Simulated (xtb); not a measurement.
# C2H7GaSi (SMILES [CH2]1[SiH2][CH2][GaH]1) at GFN0-xTB

What is the energy change on altering one bond length of C2H7GaSi at GFN0-xTB? 

The results are computed with xtb 6.7.1.

12 further runs of the same task are left out: 12 set aside as unsound or not needed.

### 1 The system as given

The species is C2H7GaSi (11 atoms), meant as a singlet with charge 0. SMILES: `[CH2]1[SiH2][CH2][GaH]1`. Geometry: a GFN2-xTB relaxation, a rough one for these elements and not checked as a minimum.

Bond lengths: C1–Si2 1.928 Å, Si2–C3 1.928 Å, C1–Ga4 2.066 Å, C3–Ga4 2.067 Å, C1–H5 1.091 Å, C1–H6 1.092 Å, Si2–H7 1.471 Å, Si2–H8 1.472 Å, C3–H9 1.091 Å, C3–H10 1.090 Å, Ga4–H11 1.619 Å. Some angles: C1–Si2–C3 96.9°, Si2–C1–Ga4 87.2°, Si2–C3–Ga4 87.2°, C1–Ga4–C3 88.6°, C1–Si2–H7 113.0°, C1–Si2–H8 112.0°, C3–Si2–H7 113.0°, C3–Si2–H8 112.0°, Si2–C1–H5 113.8°, Si2–C1–H6 113.0°.

### 2 Energy and forces at GFN0-xTB

The input, .CHRG:

```
0
```

The input, .UHF:

```
0
```

The input, coord:

```
$coord angs
    -0.3982800     0.2776600    -1.3636000  C
     1.1357200    -0.0671200    -0.2482100  Si
     0.1805700    -0.2163400     1.4203300  C
    -1.5575100     0.0330200     0.3294900  Ga
    -0.5172900    -0.4337400    -2.1820200  H
    -0.3887000     1.2760100    -1.8050500  H
     2.1112200     1.0335400    -0.2556100  H
     1.8092200    -1.3243800    -0.6110500  H
     0.4295400     0.5781700     2.1260700  H
     0.3385400    -1.1642200     1.9356700  H
    -3.1430300     0.0073800     0.6539900  H
$end
```

Command:

```
$ xtb --grad --json --gfn0 -- coord | tee run.log
```

The log of the run:

```text
* xtb version 6.7.1
[...]
[WARNING] Please study the warnings concerning your input carefully
-1- prog_main_parseArguments: The use of '--gfn0' is discouraged, please use '--gfn 0' next time
########################################################################
[...]
          :  # basis functions                  42          :
[...]
          :  # electrons                        22          :
[...]
 Zeroth order Hamiltonian       ...        0 min,  0.000 sec ( 10.799%)
[...]
         ::                     SUMMARY                     ::
         :::::::::::::::::::::::::::::::::::::::::::::::::::::
         :: total energy             -11.127991472385 Eh    ::
         :: gradient norm              0.021371181678 Eh/a0 ::
         :: HOMO-LUMO gap              3.963780171536 eV    ::
         ::.................................................::
         :: H0 energy                -11.177231940988 Eh    ::
         :: repulsion energy           0.123018718272 Eh    ::
         :: electrostat energy        -0.070975399196 Eh    ::
         :: -> Gsolv                   0.000000000000 Eh    ::
         ::    -> Gsasa                0.000000000000 Eh    ::
         ::    -> Gshift               0.000000000000 Eh    ::
         :: dispersion energy         -0.002802850472 Eh    ::
         :: short-range corr.          0.000000000000 Eh    ::
         :: add. restraining           0.000000000000 Eh    ::
         :: total charge               0.000000000000 e     ::
         :::::::::::::::::::::::::::::::::::::::::::::::::::::
[...]
        11        2.0000           -0.4091581             -11.1338 (HOMO)
        12                         -0.2634919              -7.1700 (LUMO)
[...]
     #   Z          covCN         q      C6AA      α(0)
     1   6 C        3.564    -0.561    39.145     9.197
     2  14 Si       4.226     0.517   136.371    21.552
     3   6 C        3.564    -0.561    39.152     9.199
     4  31 Ga       3.225     0.449   242.039    34.069
     5   1 H        0.924     0.124     1.581     1.967
     6   1 H        0.924     0.123     1.589     1.971
     7   1 H        0.916    -0.126     6.572     4.010
     8   1 H        0.916    -0.126     6.561     4.006
     9   1 H        0.924     0.123     1.588     1.971
    10   1 H        0.924     0.124     1.580     1.966
    11   1 H        0.880    -0.086     5.121     3.542
[...]
     #   Z sym  total        # sym  WBO       # sym  WBO       # sym  WBO
 ---------------------------------------------------------------------------
     1   6 C    3.681 --     2 Si   0.972     5 H    0.944     6 H    0.942
                             4 Ga   0.672
     2  14 Si   3.912 --     1 C    0.972     3 C    0.971     7 H    0.875
                             8 H    0.872     4 Ga   0.138
     3   6 C    3.680 --     2 Si   0.971    10 H    0.945     9 H    0.942
                             4 Ga   0.672
     4  31 Ga   2.417 --    11 H    0.821     1 C    0.672     3 C    0.672
                             2 Si   0.138
     5   1 H    0.990 --     1 C    0.944
     6   1 H    0.990 --     1 C    0.942
     7   1 H    0.919 --     2 Si   0.875
     8   1 H    0.918 --     2 Si   0.872
     9   1 H    0.990 --     3 C    0.942
[...]
          | TOTAL ENERGY              -11.127991472385 Eh   |
          | GRADIENT NORM               0.021371181678 Eh/α |
          | HOMO-LUMO GAP               3.963780171536 eV   |
           -------------------------------------------------
[...]
```

Standard error:

```text
normal termination of xtb
```

Wall time 0.034 s (1 thread of Intel Xeon Platinum 8375C at 2.90GHz (Ice Lake), shared host).

### 3 The distorted shape

The input, xcontrol:

```
$chrg 0
$spin 0
$end
```

The input, mol.coord:

```
$coord
     -0.685165559910      0.928042610078     -2.112812073090  c
      2.213674315266      0.276502836829     -0.005030450944  si
      0.408702407330     -0.005482095488      3.148053177039  c
     -2.875792775360      0.465740010949      1.086664331253  ga
     -0.977536427008     -0.819649809295     -4.123420198456  h
     -0.667061983636      2.814650686598     -2.947031670806  h
      4.057102149838      2.356448793160     -0.019014424266  h
      3.486404860201     -2.099374230618     -0.690698678003  h
      0.879187520578      1.495924207789      4.481708492233  h
      0.707222443237     -1.796715694498      4.121904638104  h
     -5.871991340477      0.417287433114      1.699880458694  h
$end
```

Command:

```
$ xtb --gfn 0 -I xcontrol --grad -- mol.coord > mol.out
```

The log of the run, cut to the lines that bear on the results:

```text
* xtb version 6.7.1
[...]
          :  # basis functions                  42          :
[...]
          :  # electrons                        22          :
[...]
 Zeroth order Hamiltonian       ...        0 min,  0.000 sec ( 13.537%)
[...]
         ::                     SUMMARY                     ::
         :::::::::::::::::::::::::::::::::::::::::::::::::::::
         :: total energy             -11.097841425142 Eh    ::
         :: gradient norm              0.085244663879 Eh/a0 ::
         :: HOMO-LUMO gap              3.890237217886 eV    ::
         ::.................................................::
         :: H0 energy                -11.127793704488 Eh    ::
         :: repulsion energy           0.105525479504 Eh    ::
         :: electrostat energy        -0.072602415886 Eh    ::
         :: -> Gsolv                   0.000000000000 Eh    ::
         ::    -> Gsasa                0.000000000000 Eh    ::
         ::    -> Gshift               0.000000000000 Eh    ::
         :: dispersion energy         -0.002970784272 Eh    ::
         :: short-range corr.          0.000000000000 Eh    ::
         :: add. restraining           0.000000000000 Eh    ::
         :: total charge              -0.000000000000 e     ::
         :::::::::::::::::::::::::::::::::::::::::::::::::::::
[...]
        11        2.0000           -0.4085721             -11.1178 (HOMO)
        12                         -0.2656085              -7.2276 (LUMO)
[...]
          | TOTAL ENERGY              -11.097841425142 Eh   |
          | GRADIENT NORM               0.085244663879 Eh/α |
          | HOMO-LUMO GAP               3.890237217886 eV   |
           -------------------------------------------------
[...]
```

Standard error:

```text
normal termination of xtb
```

It took 0.034 s on 1 thread of Intel Xeon Platinum 8375C at 2.90GHz (Ice Lake), shared host.

### 4 Results

Level: GFN0-xTB.

| quantity | value |
| --- | --- |
| first shape: total energy | -11.12799 Eh |
| first shape: dipole moment | 1.96 D |
| first shape: HOMO energy | -11.13 eV |
| first shape: LUMO energy | -7.17 eV |
| first shape: HOMO–LUMO gap | 3.96 eV |
| first shape: dispersion energy | -7.36 kJ/mol |
| first shape: largest force on an atom | 0.699 eV/Å |
| first shape: mean polarisability (D4 model) | 93.5 bohr³ |
| distorted shape: total energy | -11.09784 Eh |
| distorted shape: dipole moment | 2.17 D |
| distorted shape: HOMO energy | -11.12 eV |
| distorted shape: LUMO energy | -7.23 eV |
| distorted shape: HOMO–LUMO gap | 3.89 eV |
| distorted shape: dispersion energy | -7.80 kJ/mol |
| distorted shape: largest force on an atom | 3.291 eV/Å |
| distorted shape: mean polarisability (D4 model) | 96.5 bohr³ |
| energy change with the C1–H5 bond stretched from 1.091 to 1.418 Å | 0.820 eV |

With the C1–H5 bond stretched from 1.091 to 1.418 Å the energy rises by 0.82 eV (18.9 kcal/mol). The first shape isn't relaxed at this level, so the change isn't measured from a minimum. The largest force (first shape) is 0.70 eV/Å: the shape isn't a stationary point for this species at this level.
